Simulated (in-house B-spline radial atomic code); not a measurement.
**Rg²⁶⁺: excited configurations**

Wanted: excitation energies of Rg²⁶⁺ as differences of total energies (ΔSCF).

The numbers are computed with in-house B-spline radial atomic code version 1 (Dirac-Hartree-Fock, average of configuration, Fermi nucleus, basis-set limit), except any that are marked as measured or tabulated.

### 1 The system

```
element       : roentgenium (Z = 111)
charge        : +26
electrons     : 85
configuration : [Xe] 4f14 5d10 5f5 6s2
Hamiltonian   : Dirac-Coulomb
nucleus       : Fermi, rms radius 6.052 fm
```

The outer shells:

[Xe] 4f14 5d10 5f5 6s2
```
[Xe] core
4f [↑↓][↑↓][↑↓][↑↓][↑↓][↑↓][↑↓]
5d [↑↓][↑↓][↑↓][↑↓][↑↓]
5f [↑ ][↑ ][↑ ][↑ ][↑ ][  ][  ]
6s [↑↓]
```

The boxes draw the filling by Hund's rule, which heavy ions in jj coupling don't follow; these runs average over all states of the configuration.

The configuration is taken from the isoelectronic series, and need not be the lowest at this charge.

Input settings:

```ini
Z = 111
electrons = 85.0
configuration = [Xe] 4f14 5d10 5f5 6s2
hamiltonian = dirac
method = hf
spin_polarised = False
nucleus = fermi
rms_radius = 6.0522139476378785
mass_number = 282
atomic_mass = 282.169343
speed_of_light = 137.035999084
```

From the earlier run of the reference: total energy -45909.308985 hartree. Levels, eight at most:

```tsv
orbital	occupation	energy (eV)	<r> (bohr)
5s1/2	2	-1423.96	0.4568
5p1/2	2	-1309.95	0.4640
5p3/2	4	-1095.35	0.5362
5d3/2	4	-923.09	0.5567
5d5/2	6	-890.20	0.5770
6s1/2	2	-690.88	0.8229
5f5/2	2.14286	-689.45	0.6169
5f7/2	2.85714	-681.78	0.6263
```

### 2 Configuration [Xe] 4f13 5d10 5f5 6s2 9s1

The settings differ from step 1 so:

```diff
@@ -2,3 +2,3 @@
 electrons = 85.0
-configuration = [Xe] 4f14 5d10 5f5 6s2
+configuration = [Xe] 4f13 5d10 5f5 6s2 9s1
 hamiltonian = dirac
```

The program writes no log. Results of the run, from its result record (rounded, main fields):

```text
status: converged
iterations: 9
energy [hartree]: {"total": -45856.3836445, "kinetic": 64841.6196518, "nuclear": -124140.205337, "coulomb": 14069.5196804, "exact_exchange": -627.317639859}
breit [hartree]: {"gaunt": 85.44091, "retardation": -8.665643, "frequency_dependence": -2.451854}
qed [hartree]: {"uehling": -28.98186, "wichmann_kroll": 1.821887}
recoil [hartree]: 0.04384461
orbitals [hartree, bohr; first row names the columns]:
  - ["name", "occ", "eps", "<r>"]
  - ["1s1/2", 2.0, -6928.0414, 0.0099944]
  - ["2s1/2", 2.0, -1431.7221, 0.040984]
  - ["2p1/2", 2.0, -1392.6215, 0.031929]
  - ["2p3/2", 4.0, -1013.9683, 0.045104]
  - ["3s1/2", 2.0, -406.69243, 0.10843]
  - ["3p1/2", 2.0, -388.04554, 0.10041]
  - ["3p3/2", 4.0, -295.97762, 0.12374]
  - ["3d3/2", 4.0, -267.33285, 0.10565]
  - ["3d5/2", 6.0, -251.5064, 0.11202]
  - ["4s1/2", 2.0, -136.39413, 0.23198]
  - ["4p1/2", 2.0, -127.32619, 0.22765]
  - ["4p3/2", 4.0, -100.6516, 0.26884]
  - ["4d3/2", 4.0, -86.637123, 0.26004]
  - ["4d5/2", 6.0, -82.237156, 0.27108]
  - ["5s1/2", 2.0, -53.799009, 0.45351]
  - ["5p1/2", 2.0, -49.588879, 0.46031]
  - ["5p3/2", 4.0, -41.529321, 0.53115]
  - ["4f5/2", 5.5714, -64.045629, 0.24994]
  - ["4f7/2", 7.4286, -62.762836, 0.25502]
  - ["5d3/2", 4.0, -35.157132, 0.54994]
  - ["5d5/2", 6.0, -33.910479, 0.56974]
  - ["5f5/2", 2.1429, -26.471066, 0.605]
  - ["5f7/2", 2.8571, -26.17425, 0.61413]
  - ["6s1/2", 2.0, -26.219192, 0.81221]
  - ["9s1/2", 1.0, -7.7697591, 2.6237]
sum_r [bohr^k]: {"-1": 1119.191, "1": 27.17137, "2": 19.58812}
energy_minus_base [hartree]: 52.9253408
```

It took 3.4 s on 1 thread, shared host.

energy_minus_base is the energy less that of the reference run.

### 3 [Xe] 4f14 5d9 5f5 6s2 9p1

The settings differ from step 2 so:

```diff
@@ -2,3 +2,3 @@
 electrons = 85.0
-configuration = [Xe] 4f13 5d10 5f5 6s2 9s1
+configuration = [Xe] 4f14 5d9 5f5 6s2 9p1
 hamiltonian = dirac
```

Result record:

```text
status: converged
iterations: 9
energy [hartree]: {"total": -45883.3030448, "kinetic": 64860.6887677, "nuclear": -124256.936095, "coulomb": 14143.0900737, "exact_exchange": -630.145790801}
breit [hartree]: {"gaunt": 85.42897, "retardation": -8.660866, "frequency_dependence": -2.450411}
qed [hartree]: {"uehling": -28.97667, "wichmann_kroll": 1.821581}
recoil [hartree]: 0.04382673
orbitals [hartree, bohr; first row names the columns]:
  - ["name", "occ", "eps", "<r>"]
  - ["1s1/2", 2.0, -6926.9443, 0.0099944]
  - ["2s1/2", 2.0, -1430.5215, 0.040982]
  - ["2p1/2", 2.0, -1391.452, 0.031927]
  - ["2p3/2", 4.0, -1012.7507, 0.0451]
  - ["3s1/2", 2.0, -405.34828, 0.10843]
  - ["3p1/2", 2.0, -386.71476, 0.10041]
  - ["3p3/2", 4.0, -294.65618, 0.12377]
  - ["3d3/2", 4.0, -266.0173, 0.10568]
  - ["3d5/2", 6.0, -250.18793, 0.11206]
  - ["4s1/2", 2.0, -135.36935, 0.23244]
  - ["4p1/2", 2.0, -126.29985, 0.22815]
  - ["4p3/2", 4.0, -99.783787, 0.26962]
  - ["4d3/2", 4.0, -85.758019, 0.26129]
  - ["4d5/2", 6.0, -81.395082, 0.27248]
  - ["5s1/2", 2.0, -53.378258, 0.45551]
  - ["5p1/2", 2.0, -49.162277, 0.46252]
  - ["5p3/2", 4.0, -41.204074, 0.53396]
  - ["4f5/2", 6.0, -63.043698, 0.25152]
  - ["4f7/2", 8.0, -61.775869, 0.25669]
  - ["5d3/2", 3.6, -34.90649, 0.55325]
  - ["5d5/2", 5.4, -33.682753, 0.57308]
  - ["5f5/2", 2.1429, -26.24483, 0.61063]
  - ["5f7/2", 2.8571, -25.955451, 0.61972]
  - ["6s1/2", 2.0, -26.128461, 0.81556]
  - ["9p1/2", 0.33333, -7.4339817, 2.7071]
  - ["9p3/2", 0.66667, -6.97161, 2.8878]
sum_r [bohr^k]: {"-1": 1120.242, "1": 27.19244, "2": 20.6996}
energy_minus_base [hartree]: 26.0059406
```

Run time: 3.4 s. Hardware: 1 thread, shared host.

### 4 Run with [Xe] 4f14 5d10 5f4 6s2 8s1

The settings differ from step 3 so:

```diff
@@ -2,3 +2,3 @@
 electrons = 85.0
-configuration = [Xe] 4f14 5d9 5f5 6s2 9p1
+configuration = [Xe] 4f14 5d10 5f4 6s2 8s1
 hamiltonian = dirac
```

Result record:

```text
status: converged
iterations: 9
energy [hartree]: {"total": -45894.8455761, "kinetic": 64875.4932008, "nuclear": -124306.236152, "coulomb": 14167.7387522, "exact_exchange": -631.841376658}
breit [hartree]: {"gaunt": 85.46256, "retardation": -8.66581, "frequency_dependence": -2.450174}
qed [hartree]: {"uehling": -28.97962, "wichmann_kroll": 1.821739}
recoil [hartree]: 0.04383867
orbitals [hartree, bohr; first row names the columns]:
  - ["name", "occ", "eps", "<r>"]
  - ["1s1/2", 2.0, -6926.5201, 0.0099944]
  - ["2s1/2", 2.0, -1430.1345, 0.040983]
  - ["2p1/2", 2.0, -1391.0508, 0.031928]
  - ["2p3/2", 4.0, -1012.3706, 0.045102]
  - ["3s1/2", 2.0, -405.05139, 0.10844]
  - ["3p1/2", 2.0, -386.40741, 0.10042]
  - ["3p3/2", 4.0, -294.36273, 0.12378]
  - ["3d3/2", 4.0, -265.71258, 0.10568]
  - ["3d5/2", 6.0, -249.8884, 0.11207]
  - ["4s1/2", 2.0, -135.10216, 0.23243]
  - ["4p1/2", 2.0, -126.03106, 0.22815]
  - ["4p3/2", 4.0, -99.514408, 0.26965]
  - ["4d3/2", 4.0, -85.494924, 0.26101]
  - ["4d5/2", 6.0, -81.132769, 0.27216]
  - ["5s1/2", 2.0, -53.16858, 0.4558]
  - ["5p1/2", 2.0, -48.964257, 0.46292]
  - ["5p3/2", 4.0, -41.023955, 0.53436]
  - ["4f5/2", 6.0, -62.768806, 0.25158]
  - ["4f7/2", 8.0, -61.501238, 0.25675]
  - ["5d3/2", 4.0, -34.659651, 0.55408]
  - ["5d5/2", 6.0, -33.436958, 0.57404]
  - ["5f5/2", 1.7143, -26.061942, 0.6114]
  - ["5f7/2", 2.2857, -25.774234, 0.62054]
  - ["6s1/2", 2.0, -25.954452, 0.8161]
  - ["8s1/2", 1.0, -10.661652, 1.9201]
sum_r [bohr^k]: {"-1": 1120.686, "1": 26.24876, "2": 15.8384}
energy_minus_base [hartree]: 14.4634092
```

Run time: 3.3 s. Hardware: 1 thread, shared host.

### 5 Run with [Xe] 4f14 5d9 5f5 6s2 10d1

The settings differ from step 4 so:

```diff
@@ -2,3 +2,3 @@
 electrons = 85.0
-configuration = [Xe] 4f14 5d10 5f4 6s2 8s1
+configuration = [Xe] 4f14 5d9 5f5 6s2 10d1
 hamiltonian = dirac
```

Result record:

```text
status: converged
iterations: 9
energy [hartree]: {"total": -45881.1593274, "kinetic": 64857.8855264, "nuclear": -124242.274972, "coulomb": 14133.3487723, "exact_exchange": -630.118654066}
breit [hartree]: {"gaunt": 85.42489, "retardation": -8.660299, "frequency_dependence": -2.450095}
qed [hartree]: {"uehling": -28.97645, "wichmann_kroll": 1.821563}
recoil [hartree]: 0.04382499
orbitals [hartree, bohr; first row names the columns]:
  - ["name", "occ", "eps", "<r>"]
  - ["1s1/2", 2.0, -6927.0728, 0.0099943]
  - ["2s1/2", 2.0, -1430.6425, 0.040982]
  - ["2p1/2", 2.0, -1391.5741, 0.031927]
  - ["2p3/2", 4.0, -1012.871, 0.0451]
  - ["3s1/2", 2.0, -405.46607, 0.10843]
  - ["3p1/2", 2.0, -386.83252, 0.10041]
  - ["3p3/2", 4.0, -294.77359, 0.12377]
  - ["3d3/2", 4.0, -266.13544, 0.10568]
  - ["3d5/2", 6.0, -250.30596, 0.11206]
  - ["4s1/2", 2.0, -135.48519, 0.23243]
  - ["4p1/2", 2.0, -126.4157, 0.22815]
  - ["4p3/2", 4.0, -99.898975, 0.26962]
  - ["4d3/2", 4.0, -85.874203, 0.26129]
  - ["4d5/2", 6.0, -81.511116, 0.27247]
  - ["5s1/2", 2.0, -53.490602, 0.4555]
  - ["5p1/2", 2.0, -49.274594, 0.46251]
  - ["5p3/2", 4.0, -41.315039, 0.53393]
  - ["4f5/2", 6.0, -63.159885, 0.25151]
  - ["4f7/2", 8.0, -61.892006, 0.25668]
  - ["5d3/2", 3.6, -35.018025, 0.55318]
  - ["5d5/2", 5.4, -33.793965, 0.57301]
  - ["5f5/2", 2.1429, -26.355298, 0.6105]
  - ["5f7/2", 2.8571, -26.065779, 0.61958]
  - ["6s1/2", 2.0, -26.23347, 0.81543]
  - ["10d3/2", 0.4, -5.0171057, 3.9458]
  - ["10d5/2", 0.6, -4.958449, 3.9935]
sum_r [bohr^k]: {"-1": 1120.11, "1": 28.33741, "2": 29.41329}
energy_minus_base [hartree]: 28.1496579
```

Wall time 8.3 s (1 thread, shared host).

### 6 Run with [Xe] 4f13 5d10 5f5 6s2 6p1

The settings differ from step 5 so:

```diff
@@ -2,3 +2,3 @@
 electrons = 85.0
-configuration = [Xe] 4f14 5d9 5f5 6s2 10d1
+configuration = [Xe] 4f13 5d10 5f5 6s2 6p1
 hamiltonian = dirac
```

Result record:

```text
status: converged
iterations: 9
energy [hartree]: {"total": -45870.8136157, "kinetic": 64858.1553936, "nuclear": -124228.598036, "coulomb": 14127.5639864, "exact_exchange": -627.934960085}
breit [hartree]: {"gaunt": 85.46951, "retardation": -8.669891, "frequency_dependence": -2.453711}
qed [hartree]: {"uehling": -28.98012, "wichmann_kroll": 1.821823}
recoil [hartree]: 0.04383576
orbitals [hartree, bohr; first row names the columns]:
  - ["name", "occ", "eps", "<r>"]
  - ["1s1/2", 2.0, -6927.2431, 0.0099944]
  - ["2s1/2", 2.0, -1430.9617, 0.040985]
  - ["2p1/2", 2.0, -1391.857, 0.03193]
  - ["2p3/2", 4.0, -1013.2146, 0.045105]
  - ["3s1/2", 2.0, -405.9652, 0.10843]
  - ["3p1/2", 2.0, -387.31927, 0.10041]
  - ["3p3/2", 4.0, -295.25707, 0.12374]
  - ["3d3/2", 4.0, -266.60512, 0.10565]
  - ["3d5/2", 6.0, -250.78052, 0.11203]
  - ["4s1/2", 2.0, -135.69621, 0.23201]
  - ["4p1/2", 2.0, -126.63083, 0.22767]
  - ["4p3/2", 4.0, -99.963798, 0.26888]
  - ["4d3/2", 4.0, -85.943722, 0.2601]
  - ["4d5/2", 6.0, -81.545704, 0.27114]
  - ["5s1/2", 2.0, -53.154321, 0.45375]
  - ["5p1/2", 2.0, -48.949643, 0.46056]
  - ["5p3/2", 4.0, -40.906203, 0.53182]
  - ["4f5/2", 5.5714, -63.349578, 0.25002]
  - ["4f7/2", 7.4286, -62.067545, 0.25511]
  - ["5d3/2", 4.0, -34.534799, 0.55115]
  - ["5d5/2", 6.0, -33.291367, 0.57103]
  - ["5f5/2", 2.1429, -25.862613, 0.60742]
  - ["5f7/2", 2.8571, -25.566524, 0.61662]
  - ["6s1/2", 2.0, -25.761662, 0.81667]
  - ["6p1/2", 0.33333, -24.078993, 0.8418]
  - ["6p3/2", 0.66667, -21.278732, 0.94953]
sum_r [bohr^k]: {"-1": 1119.987, "1": 25.50088, "2": 12.93631}
energy_minus_base [hartree]: 38.4953697
```

Run time: 3 s. Hardware: 1 thread, shared host.

### 7 Energies above the reference

| net move | configuration | energy above the reference (eV) | largest <r> (bohr) |
| --- | --- | --- | --- |
| 5f → 8s | [Xe] 4f14 5d10 5f4 6s2 8s1 | 393.57 | 1.92 |
| 5d → 9p | [Xe] 4f14 5d9 5f5 6s2 9p1 | 707.66 | 2.89 |
| 5d → 10d | [Xe] 4f14 5d9 5f5 6s2 10d1 | 765.99 | 3.99 |
| 4f → 6p | [Xe] 4f13 5d10 5f5 6s2 6p1 | 1047.51 | 0.950 |
| 4f → 9s | [Xe] 4f13 5d10 5f5 6s2 9s1 | 1440.17 | 2.62 |

Quantum defects of the promoted electron, δ = n − ζ/√(−2ε) with ζ = 27 and ε its orbital energy in hartree:

| promotion | δ |
| --- | --- |
| 5f → 8s | 2.153 |
| 5d → 9p | 1.848 |
| 5d → 10d | 1.446 |
| 4f → 9s | 2.151 |

The lowest of them is 5f → 8s at 393.57 eV and the highest 4f → 9s at 1440.17 eV. 4 of them lie more than 2 % above the ionisation threshold that Koopmans' theorem gives (681.78 eV), where such states can decay by emitting an electron. Two partly filled shells share a symmetry and can mix in the average, which may lower the energy, for: 5d → 10d; 4f → 6p; 4f → 9s. These are averages over configurations, without correlation, not spectroscopic levels.
